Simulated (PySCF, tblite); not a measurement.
**C4H7BrCl2Si: geometry, infrared bands and NMR shifts**

Wanted: the infrared bands and NMR shifts of C4H7BrCl2Si (`ClC(Cl)[Si@@H](Br)C1CC1`), by calculation.

The runs use tblite 0.8.0 and PySCF 2.14.0, with density-fitted response routines of our own; the level of theory stands in each step. All values are computed, except where a source is named. Atoms count from 0, in the outputs and in this text.

## 1. The starting structure

15 atoms, charge 0, multiplicity 1; geometry from: force field or distance geometry start.

Bonds of the start (Å): Cl0–C1 1.77, C1–Cl2 1.79, C1–Si3 1.85, Si3–Br4 2.26, Si3–C5 1.88, C5–C6 1.50, C6–C7 1.52, C7–C5 1.51, C1–H8 1.11, Si3–H9 1.45, C5–H10 1.10, C6–H11 1.11, C6–H12 1.11, C7–H13 1.10, C7–H14 1.10.

## 2. Geometry optimisation with GFN2-xTB

What the job is given:

```
{"job": {"kind": "relax", "xc": "GFN2-xTB", "basis": "xTB"}, "charge": 0, "multiplicity": 1}
Cl     1.812500    -0.589000     2.294800
C      2.215700    -0.450400     0.575100
Cl     3.744800     0.483800     0.475300
Si     0.936300     0.415800    -0.441200
Br     0.640100    -0.769300    -2.340300
C     -0.752100     0.439700     0.377600
C     -1.663200    -0.721300     0.096000
C     -1.859200     0.598200    -0.629600
H      2.422600    -1.470500     0.191300
H      1.340300     1.776600    -0.749600
H     -0.875200     1.047000     1.283000
H     -2.451800    -0.977800     0.834000
H     -1.183600    -1.562800    -0.445200
H     -2.772800     1.148400    -0.372800
H     -1.558700     0.639400    -1.687200
```

The run is started by

```sh
$ OMP_NUM_THREADS=1 python probes_run.py task.json out
```

The driver reads the jobs from task.json and runs them one after another.

The program printed:

```text
step      E/eV     max force
  0    -735.98460    1.702
  1    -736.09847    0.760
  2    -736.15541    0.400
  3    -736.17533    0.359
  4    -736.19833    0.393
  5    -736.22506    0.448
  6    -736.24567    0.411
  7    -736.25937    0.302
  8    -736.26798    0.234
  9    -736.27492    0.205
 10    -736.28183    0.240
 11    -736.28759    0.219
 12    -736.29223    0.160
 13    -736.29652    0.149
 14    -736.30056    0.145
 15    -736.30370    0.146
 16    -736.30580    0.107
 17    -736.30729    0.094
 18    -736.30861    0.099
 19    -736.30981    0.095
 20    -736.31070    0.067
 21    -736.31141    0.078
 22    -736.31215    0.080
 23    -736.31289    0.086
 24    -736.31344    0.064
 25    -736.31379    0.051
 26    -736.31415    0.063
 27    -736.31467    0.101
 28    -736.31531    0.102
 29    -736.31584    0.060
 30    -736.31615    0.045
 31    -736.31640    0.044
 32    -736.31672    0.071
 33    -736.31713    0.071
 34    -736.31753    0.048
 35    -736.31784    0.043
 36    -736.31812    0.051
 37    -736.31844    0.064
 38    -736.31878    0.059
 39    -736.31906    0.040
 40    -736.31925    0.030
 41    -736.31942    0.039
 42    -736.31965    0.050
 43    -736.31998    0.054
 44    -736.32037    0.064
 45    -736.32068    0.052
 46    -736.32085    0.029
 47    -736.32095    0.026
 48    -736.32108    0.031
 49    -736.32127    0.050
 50    -736.32150    0.056
 51    -736.32170    0.039
 52    -736.32185    0.028
 53    -736.32199    0.029
 54    -736.32219    0.046
 55    -736.32246    0.057
 56    -736.32270    0.042
 57    -736.32287    0.032
 58    -736.32302    0.035
 59    -736.32322    0.049
 60    -736.32347    0.065
 61    -736.32371    0.060
 62    -736.32390    0.039
 63    -736.32408    0.042
 64    -736.32434    0.068
 65    -736.32472    0.078
 66    -736.32517    0.084
 67    -736.32558    0.064
 68    -736.32600    0.067
 69    -736.32656    0.126
 70    -736.32699    0.181
 71    -736.32818    0.144
 72    -736.32953    0.074
 73    -736.33070    0.058
 74    -736.33119    0.079
 75    -736.33205    0.084
 76    -736.33285    0.096
 77    -736.33372    0.118
 78    -736.33453    0.075
 79    -736.33474    0.156
 80    -736.33583    0.051
 81    -736.33628    0.040
 82    -736.33681    0.048
 83    -736.33703    0.038
 84    -736.33737    0.040
 85    -736.33759    0.034
 86    -736.33773    0.034
 87    -736.33783    0.034
 88    -736.33793    0.029
 89    -736.33802    0.020
 90    -736.33809    0.018
 91    -736.33813    0.013
 92    -736.33816    0.015
 93    -736.33818    0.014
 94    -736.33819    0.009
```

Hardware: 1 thread of Arm Neoverse N1, shared host.

Relaxation path: (not every step is listed)

```csv
step,energy from step 0 (eV),largest force (eV/Å)
0,0.0000,1.7019
1,-0.1139,0.7602
2,-0.1708,0.3999
3,-0.1907,0.3591
4,-0.2137,0.3933
5,-0.2405,0.4482
6,-0.2611,0.4106
7,-0.2748,0.3018
8,-0.2834,0.2337
16,-0.3212,0.1069
24,-0.3288,0.0638
32,-0.3321,0.0710
40,-0.3347,0.0303
48,-0.3365,0.0308
56,-0.3381,0.0416
64,-0.3397,0.0683
72,-0.3449,0.0743
80,-0.3512,0.0514
88,-0.3533,0.0287
89,-0.3534,0.0197
90,-0.3535,0.0181
91,-0.3535,0.0127
92,-0.3536,0.0150
93,-0.3536,0.0142
94,-0.3536,0.0093
```

Distances of close pairs at the start and the end, largest changes first:

```csv
bond,before (Å),after (Å),change (Å)
C1–Si3,1.849,1.920,+0.070
Si3–Br4,2.258,2.213,-0.045
C6–H11,1.110,1.079,-0.031
C6–C7,1.519,1.489,-0.030
C6–H12,1.110,1.080,-0.029
C7–H14,1.100,1.080,-0.020
C1–H8,1.109,1.090,-0.020
C7–H13,1.097,1.079,-0.018
```

The end geometry stands in the next job.

## 3. Harmonic vibrations with GFN2-xTB

What the job is given:

```
{"job": {"kind": "ir", "xc": "GFN2-xTB", "basis": "xTB"}, "charge": 0, "multiplicity": 1}
Cl     2.001409     0.089876     2.348185
C      2.200317    -0.435686     0.660161
Cl     3.858761    -0.083532     0.113021
Si     0.952182     0.522647    -0.439072
Br     0.973647    -0.505412    -2.399202
C     -0.772150     0.396879     0.285459
C     -1.667591    -0.780258    -0.018340
C     -1.981073     0.554040    -0.599468
H      2.090766    -1.519969     0.653782
H      1.455020     1.869680    -0.653859
H     -0.874429     0.806873     1.283253
H     -2.285169    -1.156831     0.782913
H     -1.308257    -1.550006    -0.685603
H     -2.821260     1.108568    -0.210677
H     -1.826588     0.691122    -1.659429
```

The program printed:

```text
mode    cm-1     km/mol
  1      24.0      1.29
  2      33.7      0.82
  3      67.8      2.21
  4      89.9      3.10
  5     125.1     12.20
  6     157.9      1.07
  7     175.4      9.00
  8     274.9      3.38
  9     286.9     13.71
 10     322.5     14.07
 11     434.4     17.81
 12     600.8     50.56
 13     610.6    106.46
 14     655.3     73.28
 15     668.7    129.79
 16     701.3    155.71
 17     787.3    105.19
 18     809.5     12.75
 19     852.5     15.24
 20     950.3      0.68
 21     999.1     39.97
 22    1028.1     22.87
 23    1075.8      1.23
 24    1078.0      0.04
 25    1096.3      0.79
 26    1127.4     13.32
 27    1153.6     36.26
 28    1154.8      1.04
 29    1237.3      7.72
 30    1340.6     37.69
 31    1446.9      3.93
 32    1487.1      0.77
 33    2347.3    169.58
 34    2942.2      4.84
 35    3037.6     17.88
 36    3085.8     10.93
 37    3089.8     10.21
 38    3093.7     13.97
 39    3109.0     53.50
```

Which atoms move in the most intense modes:

```csv
cm⁻¹,km/mol,atoms
601,50.6,"H9 32 %, C1 27 %, Si3 16 %"
611,106.5,"H9 58 %, C1 17 %, Si3 11 %"
655,73.3,"C1 58 %, H9 24 %"
669,129.8,"H9 56 %, C1 32 %"
701,155.7,"Si3 36 %, C5 21 %, H9 12 %"
787,105.2,"C1 62 %, Si3 14 %, H8 13 %"
2347,169.6,H9 97 %
3109,53.5,"H13 34 %, H11 26 %, H14 17 %, H12 12 %"
```

## 4. Nuclear shieldings: PBE0/pcSseg-1

The job, as its differences from that of step 3:

```diff
@@ -1,2 +1,2 @@
-{"job": {"kind": "ir", "xc": "GFN2-xTB", "basis": "xTB"}, "charge": 0, "multiplicity": 1}
+{"job": {"kind": "nmr", "xc": "PBE0", "basis": "pcSseg-1"}, "charge": 0, "multiplicity": 1}
 Cl     2.001409     0.089876     2.348185
```

Level: GIAO PBE0/pcSseg-1 NMR shielding, non-relativistic, gas phase.

The program printed:

```text
coarse grid: 64400 points
cycle   1  E = -3939.3996220559  dE = -2.243e-01  |g| = 7.982e-01  |ddm| = 3.740e+00
cycle   2  E = -3939.3561141016  dE =  4.351e-02  |g| = 6.977e-01  |ddm| = 1.017e+00
cycle   3  E = -3939.4438384727  dE = -8.772e-02  |g| = 2.540e-01  |ddm| = 8.174e-01
cycle   4  E = -3939.4596130597  dE = -1.577e-02  |g| = 5.371e-02  |ddm| = 2.518e-01
cycle   5  E = -3939.4601151958  dE = -5.021e-04  |g| = 1.289e-02  |ddm| = 5.128e-02
cycle   6  E = -3939.4601564196  dE = -4.122e-05  |g| = 2.940e-03  |ddm| = 1.483e-02
cycle   7  E = -3939.4601582230  dE = -1.803e-06  |g| = 7.678e-04  |ddm| = 3.669e-03
final grid: 130928 points
cycle   8  E = -3939.4601926511  dE = -4.933e-08  |g| = 9.012e-04  |ddm| = 3.023e-03
cycle   9  E = -3939.4601925198  dE =  1.313e-07  |g| = 1.150e-03  |ddm| = 2.220e-03
cycle  10  E = -3939.4601928562  dE = -3.364e-07  |g| = 1.041e-04  |ddm| = 1.233e-03
cycle  11  E = -3939.4601928584  dE = -2.222e-09  |g| = 9.195e-06  |ddm| = 1.213e-04
cycle  12  E = -3939.4601928584  dE = -5.457e-12  |g| = 3.336e-06  |ddm| = 1.326e-05
converged SCF energy = -3939.4601928584

GIAO shielding tensors (ppm)
atom      isotropic    diamagn.    paramagn.     s11        s22        s33       span
  0 Cl     744.555    1146.149    -401.595    455.290    760.767   1017.607    562.318
  1 C      112.166     250.038    -137.872     66.420    130.587    139.491     73.071
  2 Cl     725.991    1143.757    -417.766    444.857    717.306   1015.809    570.952
  3 Si     333.805     876.565    -542.761    294.951    323.165    383.297     88.346
  4 Br    2763.054    3125.401    -362.347   2582.621   2793.781   2912.761    330.141
  5 C      189.218     253.492     -64.274    157.563    181.401    228.690     71.127
  6 C      184.312     250.352     -66.039    155.744    180.968    216.225     60.481
  7 C      183.802     252.841     -69.039    157.100    178.846    215.460     58.360
  8 H       26.134      29.162      -3.029     23.007     26.146     29.248      6.241
  9 H       26.451      26.818      -0.367     23.474     24.060     31.819      8.344
 10 H       31.405      31.143       0.262     22.821     29.307     42.086     19.266
 11 H       31.036      29.994       1.042     24.960     25.779     42.371     17.411
 12 H       31.003      31.041      -0.038     23.548     31.014     38.447     14.898
 13 H       30.951      29.826       1.125     24.394     25.996     42.463     18.069
 14 H       31.229      30.888       0.341     23.374     31.334     38.979     15.605
```

Wall time 88 s (1 thread of Arm Neoverse N1, shared host); peak memory 1.1 GiB.

The references, computed at this level on geometries of the same kind, shield at (ppm): 1H TMS 31.72, 13C TMS 186.9, 29Si TMS 349.2, 35Cl HCl 950, 79Br HBr 2622. Their shielding less the atom's gives the shift. The references are single molecules in the gas phase.

```csv
atoms,environment,σ (ppm),δ (ppm),δ scaled to CDCl3
C1,sp3 CH bonded to 2 Cl and Si,112.2,74.8,71.0
C7,three-membered-ring carbon,183.8,3.1,1.1
C6,three-membered-ring carbon,184.3,2.6,0.6
C5,three-membered-ring carbon,189.2,-2.3,-4.2
H8,hydrogen on an sp3 CH bonded to 2 Cl and Si,26.13,5.58,5.37
H9,"hydrogen on a silicon bonded to 2 C, Br",26.45,5.27,–
H13,hydrogen on a three-membered-ring carbon,30.95,0.77,0.83
H12,hydrogen on a three-membered-ring carbon,31.00,0.71,0.78
H11,hydrogen on a three-membered-ring carbon,31.04,0.68,0.75
H14,hydrogen on a three-membered-ring carbon,31.23,0.49,0.57
H10,hydrogen on a three-membered-ring carbon,31.40,0.31,0.40
Cl2,chlorine bonded to C,726,224,–
Cl0,chlorine bonded to C,745,205,–
Si3,"silicon bonded to 2 C, Br, H",333.8,15.4,–
Br4,bromine bonded to Si,2763,-141,–
```

The scaled column applies a straight-line fit of computed shieldings to shifts measured in CDCl3, with any fitted terms for Cl, Br or S neighbours (root-mean-square error 0.16 ppm for H, 1.9 ppm for C).

The run also stored atomic charges by several schemes (e):

```csv
atoms,Mulliken,IAO,Hirshfeld,ESP fit
Cl0,-0.08,-0.06,-0.04,-0.02
C1,-0.47,-0.38,-0.06,-0.42
Cl2,-0.06,-0.06,-0.05,-0.02
Si3,1.02,0.88,0.33,0.12
Br4,-0.36,-0.25,-0.08,-0.08
C5,-0.57,-0.44,-0.14,-0.05
C6,-0.20,-0.28,-0.09,-0.26
C7,-0.20,-0.28,-0.08,-0.29
```

Mayer bond orders: Cl0–C1 0.99, C1–Cl2 1.00, C1–Si3 0.74, Si3–Br4 0.93, Si3–C5 0.88, C5–C6 0.95, C6–C7 0.97, C7–C5 0.95.

Ring of atoms C5, C6, C7: NICS(0) -45.8, NICS(1) -9.3, NICS(1)zz -27.1 ppm (means of both faces).

The two faces differ (NICS(1)zz -24.5 and -29.7 ppm).

In rings of three or four atoms NICS is ruled by the nearby σ bonds, so it says little on aromaticity.

## 5. Summary of results

| quantity | value |
| --- | --- |
| strongest single infrared mode (GFN2-xTB) | 2347 cm⁻¹, 170 km/mol |
| zero-point energy (GFN2-xTB) | 62.3 kcal/mol |
| 13C shifts against TMS (PBE0/pcSseg-1) | 74.8, 3.1, 2.6, -2.3 ppm |
| 1H shifts against TMS (PBE0/pcSseg-1) | 5.58, 5.27, 0.77, 0.71, 0.68, 0.49, 0.31 ppm |
| 35Cl shifts against HCl (PBE0/pcSseg-1) | 224, 205 ppm |
| 29Si shifts against TMS (PBE0/pcSseg-1) | 15.4 ppm |
| 79Br shifts against HBr (PBE0/pcSseg-1) | -141 ppm |

What this shows: Over 94 steps the energy fell by 0.354 eV; of the close pairs, C1–Si3 changed most, 1.849 to 1.920 Å. All 39 modes are real, so the xTB geometry is a minimum. The strongest single mode, at 2347 cm⁻¹, moves mainly H9. Unscaled tight-binding wavenumbers are off by several per cent, some by more. Its intensities can rank the bands wrongly. C1 stands next to heavy halogen, whose spin-orbit shielding this run leaves out, so the computed shift lies too far downfield, most of all for carbon beside Br or I. The most deshielded hydrogen is H8 (hydrogen on an sp3 CH bonded to 2 Cl and Si), at 5.58 ppm: its carbon carries Cl, which withdraws density. Spin-orbit coupling is left out, which matters for shieldings and couplings at and beside the heavy atoms.
